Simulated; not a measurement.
Run this with the program through its Python package and show what comes out.

The script, `ch5brsite.py`:
```python
"""Bending curve of CH5BrSiTe."""

import dft as az
from ase import Atoms


def main() -> None:
    atoms = Atoms(["Si", "C", "Br", "Te", "H", "H", "H", "H", "H"], positions=[
        (-0.049, 1.0547, 0.2478),
        (0.4984, -0.4667, -0.5909),
        (1.8354, -1.2873, 0.4881),
        (-1.0633, -1.8113, -0.8387),
        (-1.1342, 1.7176, -0.6136),
        (-0.6566, 0.7909, 1.5555),
        (1.0553, 2.0339, 0.3993),
        (0.9642, -0.1978, -1.5912),
        (-1.3615, -1.8803, 0.9266),
    ])

    # relax first, so that the scan starts from a minimum
    first = (
        az.Crystal.molecule_from_ase(atoms).calculation()
        .basis(gaussian="def2-SVP")
        .functional("pbe0")
        .relax(force_tolerance=0.02, max_steps=80)
    )
    atoms.positions = first.run(threads=1).report["positions_ang"]

    rows = []
    for angle in [90, 100, 110, 120, 135, 150, 165, 179]:
        bent = atoms.copy()
        bent.set_angle(1, 3, 8, angle, indices=[8])
        base = (
            az.Crystal.molecule_from_ase(bent).calculation()
            .basis(gaussian="def2-SVP")
            .correlation("mp2")
        )
        rows.append((angle, base.run(threads=1).report["free_energy_ev"]))
    floor = min(e for _, e in rows)
    for angle, e in rows:
        print(f"angle C1-Te3-H8 = {angle:3d} deg   {1000 * (e - floor):9.1f} meV")


if __name__ == "__main__":
    main()
```

Running `python ch5brsite.py` prints:
```text
angle C1-Te3-H8 =  90 deg         0.0 meV
angle C1-Te3-H8 = 100 deg        35.2 meV
angle C1-Te3-H8 = 110 deg       197.7 meV
angle C1-Te3-H8 = 120 deg       473.8 meV
angle C1-Te3-H8 = 135 deg      1078.3 meV
angle C1-Te3-H8 = 150 deg      1880.6 meV
angle C1-Te3-H8 = 165 deg      2819.2 meV
angle C1-Te3-H8 = 179 deg      3561.7 meV
```

What to keep in mind:
- The settings weren't tested for convergence.
- The scan is rigid, and the energies are electronic, in a modest basis. The zero is the lowest point of the grid, which needn't be the minimum.
- def2 sets replace the cores of elements past krypton by effective core potentials.
- The start is relaxed with a density functional and scanned with the wavefunction method, so it isn't exactly that method's minimum.
- Wall time of the script: 2.2 min on 1 thread of Arm Neoverse V1 (shared host), peak memory 0.44 GiB.
